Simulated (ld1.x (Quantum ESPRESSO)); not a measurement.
**Tb: generating and testing an ultrasoft potential**

Aim: build the potential from the settings below, then test how well it stands in for the atom: other configurations, scattering, ghost states and the plane-wave cutoff that it needs.

Program: ld1.x (Quantum ESPRESSO) 7.5. Reference atom: PBE, scalar-relativistic, spherical and spin-unpolarised. All values are calculated.

**1. Settings**

The settings as typed:

```
element                 : terbium (Tb, Z = 65)
type                    : ultrasoft
frozen core             : [Kr] 4d10
valence charge          : 19
reference configuration : 4f9 5s2 5p6 5d0 6s0.5 6p0 (charge +1.5)
partial waves           : 5s (bound): rcut 1.80, rcutus 2.10 bohr; 6s (bound): rcut 1.80, rcutus 2.10 bohr; 5p (bound): rcut 2.05, rcutus 2.10 bohr; 6p (bound, empty): rcut 2.05, rcutus 2.10 bohr; 5d (bound, empty): rcut 1.85, rcutus 2.10 bohr; 5d channel at 1.05 Ry: rcut 1.85, rcutus 2.10 bohr; 4f (bound): rcut 1.00, rcutus 1.40 bohr; 4f channel at -0.35 Ry: rcut 1.00, rcutus 1.40 bohr
local potential         : all-electron potential smoothed inside 2.10 bohr (lloc = -1)
core correction         : not asked for
augmentation charge     : PSQ, inside the norm-conserving radii
```

**2. Generation**

Tb.in

```
 &input
   title='Tb', zed=65., rel=1, dft='PBE', iswitch=3,
   config='[Xe] 4f9 5d0 6s0.5 6p0',
   nld=4, rlderiv=2.30, eminld=-6.0, emaxld=5.0, deld=0.02
 /
 &inputp
   pseudotype=3, tm=.true., lloc=-1, rcloc=2.10,
   nlcc=.false.,
   which_augfun='PSQ', rmatch_augfun_nc=.true.,
   file_pseudopw='Tb.UPF', file_wfcaegen='ae.wfc', file_wfcncgen='nc.wfc', file_beta='beta', file_chi='chi', file_wfcusgen='us.wfc'
 /
8
5S  1  0   2.00   0.00  1.80  2.10  0.0
6S  2  0   0.50   0.00  1.80  2.10  0.0
5P  2  1   6.00   0.00  2.05  2.10  0.0
6P  3  1   0.00   0.00  2.05  2.10  0.0
5D  3  2   0.00   0.00  1.85  2.10  0.0
5D  3  2   0.00   1.05  1.85  2.10  0.0
4F  4  3   9.00   0.00  1.00  1.40  0.0
4F  4  3   0.00  -0.35  1.00  1.40  0.0
 &test
   configts(1)='4f9 5s2 5p6 5d0 6s0.5 6p0'
 /
```

Started as:

```
$ ld1.x < Tb.in > Tb.out
```

Output in Tb.out (without the banner and most projector matrices):

```text
     Program LD1 v.7.5
     --------------------------- All-electron run ----------------------------

     Tb
     scalar relativistic calculation

     atomic number is 65.00
     dft =PBE   lsd =0 sic =0 latt =0  beta=0.20 tr2=1.0E-14
     Exchange-correlation= PBE
                           (   1   4   3   4   0   0   0)
     mesh =1263 r(mesh) =  99.54529 a.u. xmin = -7.00 dx = 0.01250
     1 Ry =  13.60569312 eV, c = 137.03599908

     n l     nl                  e(Ry)          e(Ha)          e(eV)
     1 0     1S 1( 2.00)     -3812.5413     -1906.2706    -51872.2666
     2 0     2S 1( 2.00)      -632.6024      -316.3012     -8606.9944
     2 1     2P 1( 6.00)      -562.1605      -281.0802     -7648.5829
     3 0     3S 1( 2.00)      -140.8722       -70.4361     -1916.6637
     3 1     3P 1( 6.00)      -119.1524       -59.5762     -1621.1505
     4 0     4S 1( 2.00)       -28.4843       -14.2422      -387.5488
     4 1     4P 1( 6.00)       -21.3358       -10.6679      -290.2885
     3 2     3D 1(10.00)       -90.8718       -45.4359     -1236.3742
     5 0     5S 1( 2.00)        -4.2289        -2.1144       -57.5370
     5 1     5P 1( 6.00)        -2.5609        -1.2805       -34.8432
     4 2     4D 1(10.00)       -11.5286        -5.7643      -156.8541
     4 3     4F 1( 9.00)        -0.9540        -0.4770       -12.9796
     5 2     5D 1( 0.00)        -0.7478        -0.3739       -10.1738
     6 0     6S 1( 0.50)        -0.8456        -0.4228       -11.5051
     6 1     6P 1( 0.00)        -0.5707        -0.2853        -7.7646

     final scf error:  5.9E-15 reached in  30 iterations

     Etot =  -23417.065806 Ry,  -11708.532903 Ha, -318605.411192 eV

     Ekin =   25206.133713 Ry,   12603.066856 Ha,  342946.920110 eV
     Encl =  -57184.309952 Ry,  -28592.154976 Ha, -778032.172663 eV
     Eh   =    9072.430055 Ry,    4536.215028 Ha,  123436.699210 eV
     Exc  =    -511.319621 Ry,    -255.659810 Ha,   -6956.857849 eV

     normalization and overlap integrals

     s(1S/1S) =  1.000000  <r> =   0.0215  <r2> =    0.0006  r(max) =   0.0136
     s(2S/2S) =  1.000000  <r> =   0.0915  <r2> =    0.0099  r(max) =   0.0772
     s(2P/2P) =  1.000000  <r> =   0.0809  <r2> =    0.0080  r(max) =   0.0632
     s(3S/3S) =  1.000000  <r> =   0.2393  <r2> =    0.0655  r(max) =   0.2205
     s(3P/3P) =  1.000000  <r> =   0.2381  <r2> =    0.0657  r(max) =   0.2150
     s(4S/4S) =  1.000000  <r> =   0.5415  <r2> =    0.3309  r(max) =   0.5031
     s(4P/4P) =  1.000000  <r> =   0.5737  <r2> =    0.3744  r(max) =   0.5289
     s(3D/3D) =  1.000000  <r> =   0.2165  <r2> =    0.0551  r(max) =   0.1761
     s(5S/5S) =  1.000000  <r> =   1.3259  <r2> =    1.9796  r(max) =   1.1772
     s(5P/5P) =  1.000000  <r> =   1.5655  <r2> =    2.7875  r(max) =   1.3507
     s(4D/4D) =  1.000000  <r> =   0.6239  <r2> =    0.4519  r(max) =   0.5491
     s(4F/4F) =  1.000000  <r> =   0.8982  <r2> =    1.1048  r(max) =   0.5561
     s(5D/5D) =  1.000000  <r> =   2.6318  <r2> =    8.2416  r(max) =   1.9900
     s(6S/6S) =  1.000000  <r> =   3.6044  <r2> =   14.5717  r(max) =   3.1999
     s(6P/6P) =  1.000000  <r> =   4.5454  <r2> =   23.1590  r(max) =   4.0577

     ------------------------ End of All-electron run ------------------------

     --------------------- Generating US pseudopotential ---------------------

      Generating local potential from pseudized AE potential:
      Matching radius rcloc =   2.1000

      Local pseudo, rcloc= 2.118 Estimated cut-off energy=     5.32 Ry
      Wfc-us  5S rcutus= 2.118  Estimated cut-off energy=    12.26 Ry
      Wfc-us  6S rcutus= 2.118  Estimated cut-off energy=    24.75 Ry
      Wfc-us  5P rcutus= 2.118  Estimated cut-off energy=    18.48 Ry
      Wfc-us  6P rcutus= 2.118  Estimated cut-off energy=    31.78 Ry
      Wfc-us  5D rcutus= 2.118  Estimated cut-off energy=    24.86 Ry
      Wfc-us  5D rcutus= 2.118  Estimated cut-off energy=    30.98 Ry
      Wfc-us  4F rcutus= 1.385  Estimated cut-off energy=    82.76 Ry
      Wfc-us  4F rcutus= 1.385  Estimated cut-off energy=    93.11 Ry

     Q pseudized with Bessel functions
     Expected ecutrho=     555.6593 due to l1=  3   l2=  3

     ------------------- End of pseudopotential generation -------------------

     [... the all-electron block is printed once more ...]


     Computing logarithmic derivative in   2.29764
     Computing logarithmic derivative in   2.29764
     Computing the partial wave expansion
     R is outside the sphere for l=    0 j= 0.00
     R is outside the sphere for l=    0 j= 0.00
     R is outside the sphere for l=    1 j= 0.00
     R is outside the sphere for l=    1 j= 0.00
     R is outside the sphere for l=    2 j= 0.00
     R is outside the sphere for l=    2 j= 0.00
     R is outside the sphere for l=    3 j= 0.00
     R is outside the sphere for l=    3 j= 0.00

     ---------------------- Testing the pseudopotential ----------------------

     Tb
     scalar relativistic calculation

     atomic number is 65.00   valence charge is 19.00
     dft =PBE   lsd =0 sic =0 latt =0  beta=0.20 tr2=1.0E-14
     mesh =1263 r(mesh) =  99.54529 xmin = -7.00 dx = 0.01250

     n l     nl             e AE (Ry)        e PS (Ry)    De AE-PS (Ry)
     4 3     4F   1( 9.00)       -0.95398       -0.95400        0.00002
     1 0     5S   1( 2.00)       -4.22889       -4.22888       -0.00002
     2 1     5P   1( 6.00)       -2.56093       -2.56091       -0.00002
     3 2     5D   1( 0.00)       -0.74776       -0.74775       -0.00001
     2 0     6S   1( 0.50)       -0.84561       -0.84560       -0.00001
     3 1     6P   1( 0.00)       -0.57069       -0.57068       -0.00001

     eps = 2.7E-15  iter =  6

     Etot =  -23417.065806 Ry,  -11708.532903 Ha, -318605.411192 eV
     Etotps =  -255.121187 Ry,    -127.560593 Ha,   -3471.100575 eV

     Ekin =      73.687656 Ry,      36.843828 Ha,    1002.571633 eV
     Encl =    -546.348825 Ry,    -273.174412 Ha,   -7433.454447 eV
     Ehrt =     230.191179 Ry,     115.095589 Ha,    3131.910536 eV
     Ecxc =     -25.879887 Ry,     -12.939944 Ha,    -352.113804 eV
     Epseu=      13.228691 Ry,       6.614345 Ha,     179.985508 eV

     ---------------------- End of pseudopotential test ----------------------
```

Wall time 2.9 s (1 thread of Neoverse-V1, shared host). (Generation and the later configuration tests together.)

Partial waves on a coarse radial grid (AE all-electron, PS pseudo):

```csv
r (bohr),6p AE,6p PS
0.105,-0.0259,-0.0093
0.210,-0.0799,-0.0362
0.315,0.0609,-0.0774
0.420,0.1443,-0.1284
0.525,0.1233,-0.1834
0.630,0.0417,-0.2363
0.735,-0.0552,-0.2818
0.840,-0.1408,-0.3154
0.945,-0.2039,-0.3342
1.050,-0.2419,-0.3372
1.155,-0.2567,-0.3248
1.260,-0.2518,-0.2987
1.365,-0.2312,-0.2618
1.470,-0.1986,-0.2169
1.575,-0.1574,-0.1671
1.680,-0.1104,-0.1147
1.785,-0.0600,-0.0613
1.890,-0.0080,-0.0082
1.995,0.0443,0.0443
2.100,0.0957,0.0957
2.205,0.1454,0.1454
2.310,0.1928,0.1928
2.415,0.2375,0.2375
2.520,0.2793,0.2793
2.625,0.3178,0.3178
2.730,0.3531,0.3531
```

**3. Testing the new file in other configurations**

Tb.test.in

```
 &input
   title='Tb', zed=65., rel=1, dft='PBE', iswitch=2,
   config='[Xe] 4f9 5d0 6s0.5 6p0'
 /
 &test
   file_pseudo='Tb.UPF', nconf=8,
   configts(1)='4f9 5s2 5p6 5d0 6s0.5 6p0',
   configts(2)='4f9 5s2 5p6 5d0 6s2 6p0',
   configts(3)='4f9 5s2 5p6 5d0 6s1 6p0',
   configts(4)='4f9 5s2 5p6 5d0 6s0 6p0',
   configts(5)='4f9 5s2 5p6 5d0 6s1 6p1',
   configts(6)='4f9 5s2 5p6 5d0 6s1.5 6p0',
   configts(7)='4f9 5s2 5p5 5d0 6s2 6p0',
   configts(8)='4f9 5s2 5p6 5d0 6s0 6p1'
 /
```

Started as:

```
$ ld1.x < Tb.test.in > Tb.test.out
```

Tb.test.out, the pseudopotential blocks, each with the warnings that came before it:

```text
     ---------------------- Testing the pseudopotential ----------------------

     Tb
     scalar relativistic calculation

     atomic number is 65.00   valence charge is 19.00
     dft =PBE   lsd =0 sic =0 latt =0  beta=0.20 tr2=1.0E-14
     mesh =1263 r(mesh) =  99.54529 xmin = -7.00 dx = 0.01250

     n l     nl             e AE (Ry)        e PS (Ry)    De AE-PS (Ry)
     4 3     4F   1( 9.00)       -0.95398       -0.95400        0.00002
     1 0     5S   1( 2.00)       -4.22889       -4.22888       -0.00002
     2 1     5P   1( 6.00)       -2.56093       -2.56091       -0.00002
     3 2     5D   1( 0.00)       -0.74776       -0.74775       -0.00001
     2 0     6S   1( 0.50)       -0.84561       -0.84560       -0.00001
     3 1     6P   1( 0.00)       -0.57069       -0.57068       -0.00001

     eps = 2.7E-15  iter =  6

     Etot =  -23417.065806 Ry,  -11708.532903 Ha, -318605.411192 eV
     Etotps =  -255.121187 Ry,    -127.560593 Ha,   -3471.100575 eV

     Ekin =      73.687656 Ry,      36.843828 Ha,    1002.571633 eV
     Encl =    -546.348825 Ry,    -273.174412 Ha,   -7433.454447 eV
     Ehrt =     230.191179 Ry,     115.095589 Ha,    3131.910536 eV
     Ecxc =     -25.879887 Ry,     -12.939944 Ha,    -352.113804 eV
     Epseu=      13.228691 Ry,       6.614345 Ha,     179.985508 eV

     ---------------------- End of pseudopotential test ----------------------

     ---------------------- Testing the pseudopotential ----------------------

     Tb
     [...]
     n l     nl             e AE (Ry)        e PS (Ry)    De AE-PS (Ry)
     4 3     4F   1( 9.00)       -0.22265       -0.23401        0.01136  !
     1 0     5S   1( 2.00)       -3.48997       -3.49164        0.00168
     2 1     5P   1( 6.00)       -1.82491       -1.82585        0.00094
     3 2     5D   1( 0.00)       -0.09556       -0.09641        0.00085
     2 0     6S   1( 2.00)       -0.27228       -0.27153       -0.00074
     3 1     6P   1( 0.00)       -0.08613       -0.08677        0.00064

     eps = 8.4E-15  iter = 14

     Etot =  -23417.890058 Ry,  -11708.945029 Ha, -318616.625721 eV
     Etotps =  -255.944460 Ry,    -127.972230 Ha,   -3482.301786 eV
     dEtot_ae =      -0.824253 Ry
     dEtot_ps =      -0.823274 Ry,   Delta E=      -0.000979 Ry

     [...]
     ---------------------- End of pseudopotential test ----------------------

     ---------------------- Testing the pseudopotential ----------------------

     Tb
     [...]
     n l     nl             e AE (Ry)        e PS (Ry)    De AE-PS (Ry)
     4 3     4F   1( 9.00)       -0.68946       -0.69503        0.00557  !
     1 0     5S   1( 2.00)       -3.96157       -3.96183        0.00027
     2 1     5P   1( 6.00)       -2.29533       -2.29520       -0.00013
     3 2     5D   1( 0.00)       -0.51132       -0.51133        0.00001
     2 0     6S   1( 1.00)       -0.64230       -0.64129       -0.00101
     3 1     6P   1( 0.00)       -0.39677       -0.39689        0.00012

     eps = 6.0E-15  iter = 10

     Etot =  -23417.437082 Ry,  -11708.718541 Ha, -318610.462666 eV
     Etotps =  -255.492284 Ry,    -127.746142 Ha,   -3476.149614 eV
     dEtot_ae =      -0.371277 Ry
     dEtot_ps =      -0.371098 Ry,   Delta E=      -0.000179 Ry

     [...]
     ---------------------- End of pseudopotential test ----------------------

     ---------------------- Testing the pseudopotential ----------------------

     Tb
     [...]
     n l     nl             e AE (Ry)        e PS (Ry)    De AE-PS (Ry)
     4 3     4F   1( 9.00)       -1.23653       -1.22804       -0.00848  !
     1 0     5S   1( 2.00)       -4.51437       -4.51532        0.00095
     2 1     5P   1( 6.00)       -2.84375       -2.84536        0.00161
     3 2     5D   1( 0.00)       -0.99868       -0.99983        0.00114
     2 0     6S   1( 0.00)       -1.05344       -1.05714        0.00369
     3 1     6P   1( 0.00)       -0.73916       -0.74005        0.00089

     eps = 4.9E-15  iter =  9

     Etot =  -23416.590081 Ry,  -11708.295041 Ha, -318598.938634 eV
     Etotps =  -254.644583 Ry,    -127.322291 Ha,   -3464.616050 eV
     dEtot_ae =       0.475724 Ry
     dEtot_ps =       0.476604 Ry,   Delta E=      -0.000880 Ry

     [...]
     ---------------------- End of pseudopotential test ----------------------

     ---------------------- Testing the pseudopotential ----------------------

     Tb
     [...]
     n l     nl             e AE (Ry)        e PS (Ry)    De AE-PS (Ry)
     4 3     4F   1( 9.00)       -0.32500       -0.32852        0.00352
     1 0     5S   1( 2.00)       -3.59597       -3.59634        0.00038
     2 1     5P   1( 6.00)       -1.92982       -1.92995        0.00013
     3 2     5D   1( 0.00)       -0.17041       -0.17060        0.00018
     2 0     6S   1( 1.00)       -0.32952       -0.32889       -0.00063
     3 1     6P   1( 1.00)       -0.13148       -0.13158        0.00010

     eps = 8.4E-15  iter = 10

     Etot =  -23417.697965 Ry,  -11708.848982 Ha, -318614.012157 eV
     Etotps =  -255.753402 Ry,    -127.876701 Ha,   -3479.702305 eV
     dEtot_ae =      -0.632159 Ry
     dEtot_ps =      -0.632215 Ry,   Delta E=       0.000056 Ry

     [...]
     ---------------------- End of pseudopotential test ----------------------

     ---------------------- Testing the pseudopotential ----------------------

     Tb
     [...]
     n l     nl             e AE (Ry)        e PS (Ry)    De AE-PS (Ry)
     4 3     4F   1( 9.00)       -0.44488       -0.45404        0.00916  !
     1 0     5S   1( 2.00)       -3.71441       -3.71535        0.00094
     2 1     5P   1( 6.00)       -2.04906       -2.04938        0.00032
     3 2     5D   1( 0.00)       -0.29307       -0.29347        0.00040
     2 0     6S   1( 1.50)       -0.45114       -0.45009       -0.00106
     3 1     6P   1( 0.00)       -0.23475       -0.23516        0.00041

     eps = 7.7E-15  iter = 13

     Etot =  -23417.709843 Ry,  -11708.854922 Ha, -318614.173770 eV
     Etotps =  -255.764632 Ry,    -127.882316 Ha,   -3479.855100 eV
     dEtot_ae =      -0.644038 Ry
     dEtot_ps =      -0.643446 Ry,   Delta E=      -0.000592 Ry

     [...]
     ---------------------- End of pseudopotential test ----------------------

     Warning: n=4, l=3 expected 0 nodes, found 1
     ---------------------- Testing the pseudopotential ----------------------

     Tb
     [...]
     n l     nl             e AE (Ry)        e PS (Ry)    De AE-PS (Ry)
     4 3     4F   1( 9.00)       -1.05267       -1.09710        0.04443  !
     1 0     5S   1( 2.00)       -4.31483       -4.32286        0.00802  !
     2 1     5P   1( 5.00)       -2.61349       -2.61799        0.00449
     3 2     5D   1( 0.00)       -0.70598       -0.70611        0.00013
     2 0     6S   1( 2.00)       -0.75565       -0.75330       -0.00235
     3 1     6P   1( 0.00)       -0.46895       -0.47038        0.00143

     eps = 4.5E-15  iter = 17

     Etot =  -23415.683605 Ry,  -11707.841802 Ha, -318586.605393 eV
     Etotps =  -253.733859 Ry,    -126.866929 Ha,   -3452.225016 eV
     dEtot_ae =       1.382201 Ry
     dEtot_ps =       1.387328 Ry,   Delta E=      -0.005127 Ry

     [...]
     ---------------------- End of pseudopotential test ----------------------

     ---------------------- Testing the pseudopotential ----------------------

     Tb
     [...]
     n l     nl             e AE (Ry)        e PS (Ry)    De AE-PS (Ry)
     4 3     4F   1( 9.00)       -0.78596       -0.77876       -0.00720  !
     1 0     5S   1( 2.00)       -4.06137       -4.06219        0.00083
     2 1     5P   1( 6.00)       -2.39304       -2.39440        0.00136
     3 2     5D   1( 0.00)       -0.58532       -0.58619        0.00087
     2 0     6S   1( 0.00)       -0.69782       -0.69959        0.00177
     3 1     6P   1( 1.00)       -0.44853       -0.44872        0.00019

     eps = 1.4E-15  iter =  9

     Etot =  -23417.189516 Ry,  -11708.594758 Ha, -318607.094359 eV
     Etotps =  -255.244605 Ry,    -127.622303 Ha,   -3472.779768 eV
     dEtot_ae =      -0.123711 Ry
     dEtot_ps =      -0.123418 Ry,   Delta E=      -0.000292 Ry

     [...]
     ---------------------- End of pseudopotential test ----------------------
```

Energies count from the reference configuration 4f9 5s2 5p6 5d0 6s0.5 6p0; the error is all-electron less pseudo. A star marks tests that logged a warning.

```csv
valence configuration,charge,ΔE all-electron (eV),error AE − PS (meV)
4f9 5s2 5p6 5d0 6s2 6p0,0,-11.215,-13
4f9 5s2 5p6 5d0 6s1 6p0,+1,-5.051,-2.4
4f9 5s2 5p6 5d0 6s0 6p0,+2,6.473,-12
4f9 5s2 5p6 5d0 6s1 6p1,0,-8.601,+0.8
4f9 5s2 5p6 5d0 6s1.5 6p0,+0.5,-8.763,-8.1
4f9 5s2 5p5 5d0 6s2 6p0 *,+1,18.806,-70
4f9 5s2 5p6 5d0 6s0 6p1,+1,-1.683,-4.0
```

**4. Scattering by logarithmic derivatives**

Taken from the files of the generation run. The phase is arctan(r·u′/u) with u = r·R, unwrapped, with energies in Ry. A pole is an energy at which the radial function vanishes at the test radius. The pseudo phase is shifted by a multiple of π to meet the all-electron one at the reference energy. Levels narrower than the energy grid can be missing from the poles. Left out: p, where the overlap operator is not positive , so their phases aren't trusted. The last column is the largest difference on the grid between −1 and +1 Ry.

```tsv
channel	radius (bohr)	reference (Ry)	poles AE	poles PS	window around the reference with phases within 0.05 rad (Ry)	largest difference near zero (rad)
s	2.30	-0.85	-3.88	-3.88	the whole range	0.014
d	2.30	-0.75	1.25	1.25	below 4.8	0.000
f	2.30	-0.95	-0.84	-0.84	the whole range	0.000
```

Phases (rad) along the scan:

```csv
E (Ry),s AE,s PS,d AE,d PS
-6.00,1.302,1.302,1.372,1.371
-5.48,1.245,1.246,1.360,1.359
-4.96,1.087,1.087,1.345,1.345
-4.44,-0.549,-0.549,1.327,1.326
-3.92,-1.554,-1.554,1.303,1.303
-3.40,-1.684,-1.683,1.272,1.271
-2.88,-1.746,-1.746,1.226,1.226
-2.36,-1.795,-1.795,1.154,1.154
-1.84,-1.846,-1.846,1.021,1.021
-1.32,-1.908,-1.908,0.700,0.700
-0.80,-1.996,-1.996,-0.217,-0.217
-0.28,-2.139,-2.139,-1.070,-1.070
0.24,-2.414,-2.411,-1.365,-1.365
0.76,-2.987,-2.972,-1.497,-1.497
1.28,-3.732,-3.708,-1.575,-1.575
1.80,-4.162,-4.142,-1.632,-1.632
2.32,-4.368,-4.351,-1.682,-1.682
2.84,-4.481,-4.466,-1.732,-1.733
3.36,-4.552,-4.537,-1.791,-1.794
3.88,-4.601,-4.586,-1.871,-1.877
4.40,-4.638,-4.622,-1.998,-2.016
4.92,-4.668,-4.650,-2.251,-2.310
```

**5. Cutoff and ghost test in a Bessel basis**

This step uses the generator's waves and projectors in a separate script. Basis: spherical Bessel functions vanishing at 20 bohr, q² up to the cutoff; potential fixed at the reference.

No cutoffs are read. The overlap operator is not positive in p (lowest eigenvalue -0.092), so the test is not defined there. The ghost test is not conclusive.

**6. What came out**

```
                                                quantity                                                              value
                                                 cutoffs                                                     not determined
                                            bound ghosts                                                     not determined
                            largest test error (AE − PS)  -70 meV, for 4f9 5s2 5p5 5d0 6s2 6p0 (this test logged a warning)
largest phase difference near zero energy, channels read                                                          0.014 rad
         lowest eigenvalue of the overlap (Bessel basis)                                                         -0.092 (p)
               density cutoff estimated by the generator                                                             556 Ry
```

In words: The overlap operator is not positive definite in p, so a plane-wave run would break down once the basis is large enough. The worst unpolarised test, 4f9 5s2 5p5 5d0 6s2 6p0, is off by 70 meV on 18.8 eV; by total energies transferability rates as fair. No cutoffs are read. Ghosts could not be judged. Near zero energy the phases of the channels with partial waves that could be evaluated agree within 0.014 rad.
